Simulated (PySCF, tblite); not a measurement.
# C₄H₉FSeSi: geometry, infrared bands and NMR shifts

Wanted: the infrared bands and NMR shifts of C₄H₉FSeSi (`C=CC[SiH2][Se]CF`), by calculation.

Computed with tblite 0.8.0 and PySCF 2.14.0, with density-fitted response routines of our own, on a single molecule in the gas phase. Atoms are numbered from 0 throughout.

**1. The molecule as given**

16 atoms, charge 0, multiplicity 1; geometry from: force field or distance geometry start.

Bonds of the start (Å): C0–C1 1.33, C1–C2 1.49, C2–Si3 1.85, Si3–Se4 2.27, Se4–C5 1.92, C5–F6 1.38, C0–H7 1.09, C0–H8 1.11, C1–H9 1.09, C2–H10 1.11, C2–H11 1.11, Si3–H12 1.51, Si3–H13 1.48, C5–H14 1.11, C5–H15 1.11.

**2. Optimising the geometry with GFN2-xTB**

Job settings and geometry (Å):

```
{"job": {"kind": "relax", "xc": "GFN2-xTB", "basis": "xTB"}, "charge": 0, "multiplicity": 1}
C     -1.724600     1.477400     0.933900
C     -1.775800     0.201900     0.576100
C     -1.388200    -0.296000    -0.768300
Si     0.023800    -1.481100    -0.658100
Se     1.944600    -0.578800    -1.468700
C      2.808700     0.379000    -0.050000
F      3.416600    -0.483000     0.839900
H     -1.421800     2.280400     0.266300
H     -2.027600     1.723000     1.970400
H     -2.092800    -0.519900     1.331300
H     -2.311500    -0.756200    -1.186000
H     -1.053800     0.565600    -1.382200
H      0.255100    -1.711100     0.817300
H     -0.304600    -2.775400    -1.304600
H      2.033800     0.942500     0.507700
H      3.610600     1.040700    -0.436300
```

Started as:

```console
OMP_NUM_THREADS=1 python probes_run.py task.json out
```

This one command runs all jobs of the session in turn.

Output:

```text
step      E/eV     max force
  0    -619.22998    2.134
  1    -619.37821    0.924
  2    -619.42899    0.454
  3    -619.44683    0.458
  4    -619.46805    0.407
  5    -619.48462    0.269
  6    -619.49263    0.261
  7    -619.50030    0.200
  8    -619.50619    0.205
  9    -619.51130    0.178
 10    -619.51572    0.179
 11    -619.51966    0.181
 12    -619.52272    0.150
 13    -619.52487    0.128
 14    -619.52690    0.190
 15    -619.52961    0.226
 16    -619.53254    0.192
 17    -619.53489    0.110
 18    -619.53663    0.118
 19    -619.53835    0.117
 20    -619.54051    0.157
 21    -619.54272    0.138
 22    -619.54426    0.084
 23    -619.54525    0.075
 24    -619.54623    0.074
 25    -619.54727    0.079
 26    -619.54814    0.063
 27    -619.54873    0.053
 28    -619.54918    0.055
 29    -619.54967    0.059
 30    -619.55027    0.065
 31    -619.55087    0.064
 32    -619.55138    0.058
 33    -619.55175    0.058
 34    -619.55203    0.043
 35    -619.55228    0.043
 36    -619.55259    0.048
 37    -619.55301    0.059
 38    -619.55353    0.059
 39    -619.55404    0.052
 40    -619.55445    0.045
 41    -619.55478    0.044
 42    -619.55509    0.043
 43    -619.55534    0.038
 44    -619.55552    0.039
 45    -619.55568    0.035
 46    -619.55589    0.045
 47    -619.55615    0.051
 48    -619.55644    0.044
 49    -619.55670    0.046
 50    -619.55695    0.038
 51    -619.55722    0.045
 52    -619.55751    0.048
 53    -619.55782    0.056
 54    -619.55816    0.062
 55    -619.55855    0.063
 56    -619.55895    0.055
 57    -619.55925    0.041
 58    -619.55944    0.033
 59    -619.55958    0.034
 60    -619.55973    0.036
 61    -619.55992    0.033
 62    -619.56016    0.037
 63    -619.56045    0.045
 64    -619.56081    0.047
 65    -619.56122    0.057
 66    -619.56160    0.049
 67    -619.56183    0.043
 68    -619.56201    0.041
 69    -619.56216    0.034
 70    -619.56241    0.035
 71    -619.56257    0.030
 72    -619.56278    0.030
 73    -619.56295    0.034
 74    -619.56316    0.036
 75    -619.56343    0.043
 76    -619.56377    0.046
 77    -619.56416    0.050
 78    -619.56461    0.060
 79    -619.56513    0.061
 80    -619.56576    0.079
 81    -619.56652    0.082
 82    -619.56725    0.063
 83    -619.56786    0.067
 84    -619.56804    0.089
 85    -619.56866    0.075
 86    -619.56909    0.052
 87    -619.56961    0.032
 88    -619.56989    0.034
 89    -619.57017    0.036
 90    -619.57047    0.036
 91    -619.57084    0.036
 92    -619.57120    0.040
 93    -619.57152    0.035
 94    -619.57184    0.044
 95    -619.57229    0.056
 96    -619.57292    0.059
 97    -619.57363    0.056
 98    -619.57432    0.064
 99    -619.57503    0.074
100    -619.57604    0.105
101    -619.57794    0.120
102    -619.58105    0.149
103    -619.58448    0.180
104    -619.58769    0.165
105    -619.58969    0.169
106    -619.59268    0.126
107    -619.59600    0.107
108    -619.59847    0.112
109    -619.59955    0.144
110    -619.60076    0.081
111    -619.60125    0.050
112    -619.60194    0.043
113    -619.60235    0.059
114    -619.60269    0.061
115    -619.60300    0.054
116    -619.60330    0.042
117    -619.60351    0.033
118    -619.60374    0.035
119    -619.60401    0.033
120    -619.60424    0.036
121    -619.60441    0.026
122    -619.60454    0.025
123    -619.60467    0.026
124    -619.60482    0.027
125    -619.60498    0.028
126    -619.60514    0.032
127    -619.60534    0.039
128    -619.60559    0.044
129    -619.60586    0.036
130    -619.60611    0.033
131    -619.60633    0.038
132    -619.60662    0.057
133    -619.60702    0.076
134    -619.60756    0.080
135    -619.60814    0.055
136    -619.60874    0.060
137    -619.60936    0.060
138    -619.61032    0.094
139    -619.61138    0.163
140    -619.61246    0.099
141    -619.61324    0.100
142    -619.61437    0.052
143    -619.61479    0.062
144    -619.61529    0.061
145    -619.61575    0.048
146    -619.61601    0.041
147    -619.61622    0.029
148    -619.61637    0.023
149    -619.61647    0.025
150    -619.61655    0.019
151    -619.61660    0.018
152    -619.61666    0.016
153    -619.61669    0.014
154    -619.61672    0.009
```

Relaxation path: (not every step is listed)

| step | energy from step 0 (eV) | largest force (eV/Å) |
| --- | --- | --- |
| 0 | 0.0000 | 2.1342 |
| 1 | -0.1482 | 0.9238 |
| 2 | -0.1990 | 0.4538 |
| 3 | -0.2169 | 0.4584 |
| 4 | -0.2381 | 0.4071 |
| 5 | -0.2546 | 0.2694 |
| 6 | -0.2627 | 0.2605 |
| 7 | -0.2703 | 0.2000 |
| 8 | -0.2762 | 0.2050 |
| 22 | -0.3143 | 0.0837 |
| 36 | -0.3226 | 0.0477 |
| 50 | -0.3270 | 0.0385 |
| 64 | -0.3308 | 0.0469 |
| 78 | -0.3346 | 0.0602 |
| 92 | -0.3412 | 0.0398 |
| 106 | -0.3627 | 0.1263 |
| 120 | -0.3743 | 0.0361 |
| 134 | -0.3776 | 0.0802 |
| 148 | -0.3864 | 0.0230 |
| 149 | -0.3865 | 0.0253 |
| 150 | -0.3866 | 0.0187 |
| 151 | -0.3866 | 0.0181 |
| 152 | -0.3867 | 0.0163 |
| 153 | -0.3867 | 0.0140 |
| 154 | -0.3867 | 0.0093 |

Close pairs (by a distance rule), those that changed most:

| bond | before (Å) | after (Å) | change (Å) |
| --- | --- | --- | --- |
| C2–Si3 | 1.847 | 1.915 | +0.069 |
| Se4–C5 | 1.917 | 1.968 | +0.051 |
| Si3–H12 | 1.511 | 1.461 | -0.050 |
| Si3–Se4 | 2.272 | 2.306 | +0.034 |
| C0–H8 | 1.107 | 1.077 | -0.031 |
| C5–F6 | 1.380 | 1.357 | -0.023 |
| Si3–H13 | 1.484 | 1.461 | -0.023 |
| C2–H10 | 1.113 | 1.091 | -0.022 |

The next job starts from the end point, and lists it.

**3. Infrared spectrum with GFN2-xTB**

Job settings and geometry (Å):

```
{"job": {"kind": "ir", "xc": "GFN2-xTB", "basis": "xTB"}, "charge": 0, "multiplicity": 1}
C     -1.195229     1.622580     0.695966
C     -1.318124     0.307489     0.655758
C     -1.437335    -0.489482    -0.598180
Si     0.081126    -1.618975    -0.893076
Se     1.935516    -0.367851    -1.451476
C      2.238268     0.488222     0.294519
F      2.248998    -0.430531     1.292733
H     -1.186823     2.218471    -0.203087
H     -1.107959     2.160333     1.624958
H     -1.325164    -0.266826     1.573419
H     -2.322414    -1.124595    -0.537311
H     -1.567136     0.179844    -1.451017
H      0.414917    -2.393013     0.299781
H     -0.115758    -2.453479    -2.075458
H      1.434055     1.200148     0.497749
H      3.215464     0.976608     0.263311
```

Output:

```text
mode    cm-1     km/mol
  1      18.8      0.56
  2      39.7      2.58
  3      70.0      0.45
  4      89.8      5.27
  5     126.7      4.50
  6     150.5      2.49
  7     234.3      3.12
  8     280.0     11.12
  9     341.2     35.44
 10     404.2      3.63
 11     450.6     36.66
 12     560.6      1.62
 13     576.5      2.66
 14     596.8      7.51
 15     655.7    301.00
 16     734.3    189.33
 17     754.8    112.90
 18     793.6    213.64
 19     834.7      2.25
 20     893.3      9.78
 21     952.5     11.81
 22    1021.9      5.79
 23    1036.0    125.16
 24    1054.5     45.58
 25    1172.9     30.21
 26    1183.7      7.79
 27    1206.3      7.49
 28    1229.1     51.30
 29    1294.8      6.44
 30    1391.4      0.89
 31    1411.0      6.49
 32    1448.8      3.32
 33    1706.1     24.14
 34    2280.1    128.22
 35    2283.9    314.16
 36    2940.2      7.93
 37    2955.2      6.65
 38    2969.8     30.85
 39    2974.8     14.12
 40    3053.1     28.29
 41    3093.0     19.89
 42    3122.4     45.15
```

Which atoms move in the most intense modes:

| cm⁻¹ | km/mol | atoms |
| --- | --- | --- |
| 656 | 301.0 | H13 39 %, H12 36 % |
| 734 | 189.3 | H12 52 %, H13 41 % |
| 755 | 112.9 | C2 39 %, Si3 22 % |
| 794 | 213.6 | H10 28 %, C2 25 %, H11 21 % |
| 1036 | 125.2 | C5 55 %, F6 41 % |
| 1229 | 51.3 | H14 49 %, H15 37 %, C5 12 % |
| 2280 | 128.2 | H12 55 %, H13 43 % |
| 2284 | 314.2 | H13 54 %, H12 42 % |

**4. Nuclear shieldings: PBE0/pcSseg-1**

Settings changed since step 3:

```diff
@@ -1,2 +1,2 @@
-{"job": {"kind": "ir", "xc": "GFN2-xTB", "basis": "xTB"}, "charge": 0, "multiplicity": 1}
+{"job": {"kind": "nmr", "xc": "PBE0", "basis": "pcSseg-1"}, "charge": 0, "multiplicity": 1}
 C     -1.195229     1.622580     0.695966
```

With the program's defaults for keys left out, this is: GIAO PBE0/pcSseg-1 NMR shielding, non-relativistic, gas phase.

Output:

```text
coarse grid: 62016 points
cycle   1  E = -2947.6635657083  dE = -4.342e-01  |g| = 8.316e-01  |ddm| = 3.652e+00
cycle   2  E = -2947.6376414746  dE =  2.592e-02  |g| = 7.752e-01  |ddm| = 8.516e-01
cycle   3  E = -2947.7265362792  dE = -8.889e-02  |g| = 1.963e-01  |ddm| = 5.631e-01
cycle   4  E = -2947.7322558664  dE = -5.720e-03  |g| = 4.147e-02  |ddm| = 1.218e-01
cycle   5  E = -2947.7325370462  dE = -2.812e-04  |g| = 1.016e-02  |ddm| = 3.865e-02
cycle   6  E = -2947.7325636411  dE = -2.659e-05  |g| = 1.887e-03  |ddm| = 1.108e-02
cycle   7  E = -2947.7325640961  dE = -4.550e-07  |g| = 1.172e-03  |ddm| = 2.195e-03
final grid: 129784 points
cycle   8  E = -2947.7324413514  dE =  5.968e-07  |g| = 1.990e-03  |ddm| = 3.205e-03
cycle   9  E = -2947.7324392350  dE =  2.116e-06  |g| = 3.470e-03  |ddm| = 4.219e-03
cycle  10  E = -2947.7324423776  dE = -3.143e-06  |g| = 1.304e-04  |ddm| = 2.721e-03
cycle  11  E = -2947.7324423818  dE = -4.202e-09  |g| = 1.352e-05  |ddm| = 1.247e-04
cycle  12  E = -2947.7324423818  dE = -4.275e-11  |g| = 6.639e-06  |ddm| = 2.483e-05
converged SCF energy = -2947.7324423818

GIAO shielding tensors (ppm)
atom      isotropic    diamagn.    paramagn.     s11        s22        s33       span
  0 C       65.004     255.189    -190.184    -46.787     84.878    156.922    203.709
  1 C       40.808     257.883    -217.075    -82.892     43.203    162.111    245.003
  2 C      156.124     252.809     -96.685    142.812    157.535    168.024     25.212
  3 Si     385.994     878.807    -492.813    324.192    405.349    428.441    104.248
  4 Se    1793.432    3001.745   -1208.313   1340.288   1692.773   2347.235   1006.947
  5 C       98.777     243.318    -144.541     44.913     90.652    160.766    115.853
  6 F      398.770     475.165     -76.395    332.813    388.498    474.998    142.185
  7 H       25.946      31.863      -5.917     21.951     25.760     30.129      8.178
  8 H       26.512      30.292      -3.780     23.184     25.842     30.511      7.328
  9 H       25.205      32.617      -7.412     22.451     25.275     27.890      5.439
 10 H       29.643      29.371       0.272     25.401     27.430     36.097     10.696
 11 H       29.474      31.625      -2.150     27.388     28.045     32.991      5.603
 12 H       26.428      28.875      -2.447     22.296     25.302     31.686      9.391
 13 H       26.993      28.241      -1.248     22.618     25.206     33.156     10.537
 14 H       24.647      30.702      -6.055     19.938     24.070     29.934      9.996
 15 H       26.033      28.131      -2.098     20.092     26.024     31.981     11.888
```

Wall time 58 s (1 thread of Arm Neoverse N1, shared host); peak memory 1 GiB.

The references, computed at this level on geometries of the same kind, shield at (ppm): ¹H TMS 31.72, ¹³C TMS 186.9, ²⁹Si TMS 349.2, ¹⁹F CFCl3 170.9, ⁷⁷Se Me2Se 1758. Their shielding less the atom's gives the shift. The references are single molecules in the gas phase, so shifts against H2O, NH3, PH3, H3PO4 or CFCl3 are not on the usual liquid scales and can be off by tens of ppm. Atoms listed in one row are averaged.

| atoms | environment | σ (ppm) | δ (ppm) |
| --- | --- | --- | --- |
| C1 | alkene CH | 40.8 | 146.1 |
| C0 | terminal =CH2 carbon | 65.0 | 121.9 |
| C5 | sp3 CH2 bonded to F and Se | 98.8 | 88.1 |
| C2 | allylic sp3 CH2 bonded to Si | 156.1 | 30.8 |
| H9 | hydrogen on an alkene CH | 25.21 | 6.51 |
| H14, H15 | hydrogen on an sp3 CH2 bonded to F and Se | 25.34 | 6.38 |
| H7 | hydrogen on a terminal =CH2 carbon | 25.95 | 5.77 |
| H8 | hydrogen on a terminal =CH2 carbon | 26.51 | 5.20 |
| H12, H13 | hydrogen on a silicon bonded to C, Se | 26.71 | 5.01 |
| H10, H11 | hydrogen on an allylic sp3 CH2 bonded to Si | 29.56 | 2.16 |
| Si3 | silicon bonded to C, Se, 2 H | 386.0 | -36.8 |
| Se4 | selenium bonded to C, Si | 1793 | -35 |
| F6 | fluorine on an sp3 carbon | 398.8 | -227.8 |

Charges from the same density, by scheme (e):

| atoms | Mulliken | IAO | Hirshfeld | ESP fit |
| --- | --- | --- | --- | --- |
| C0 | -0.17 | -0.34 | -0.10 | -0.54 |
| C1 | -0.25 | -0.12 | -0.03 | -0.03 |
| C2 | -0.47 | -0.54 | -0.16 | -0.27 |
| Si3 | 0.66 | 0.64 | 0.30 | 0.28 |
| Se4 | -0.41 | -0.13 | -0.08 | -0.22 |
| C5 | 0.09 | -0.07 | 0.00 | -0.11 |
| F6 | -0.31 | -0.30 | -0.11 | -0.17 |

Mayer bond orders: C0–C1 1.97, C1–C2 1.04, C2–Si3 0.88, Si3–Se4 0.92, Se4–C5 1.03, C5–F6 0.89.

**5. Summary of results**

```
                                                              quantity                                   value
                             strongest single infrared mode (GFN2-xTB)                   2284 cm⁻¹, 314 km/mol
                                          zero-point energy (GFN2-xTB)                           72.0 kcal/mol
                                ¹³C shifts against TMS (PBE0/pcSseg-1)            146.1, 121.9, 88.1, 30.8 ppm
¹H shifts against TMS (PBE0/pcSseg-1, means over atoms taken as alike)  6.51, 6.38, 5.77, 5.20, 5.01, 2.16 ppm
                               ²⁹Si shifts against TMS (PBE0/pcSseg-1)                               -36.8 ppm
                             ⁷⁷Se shifts against Me2Se (PBE0/pcSseg-1)                                 -35 ppm
                              ¹⁹F shifts against CFCl3 (PBE0/pcSseg-1)                              -227.8 ppm
```

What this shows: Relaxing lowered the energy by 0.387 eV in 154 steps; the close pair that moved most is C2–Si3, from 1.847 to 1.915 Å. All 42 modes are real, so the xTB geometry is a minimum. Unscaled tight-binding wavenumbers are off by several per cent, some by more. Its intensities can rank the bands wrongly. C1 (alkene CH) lies farthest downfield among carbon, at 146.1 ppm; as expected for a trigonal carbon in a double bond. At PBE0/pcSseg-1: Shielding is most anisotropic at Se4 (span 1007 ppm, paramagnetic term -1208 ppm). Spin-orbit coupling is left out, which matters for shieldings and couplings at and beside the heavy atoms.
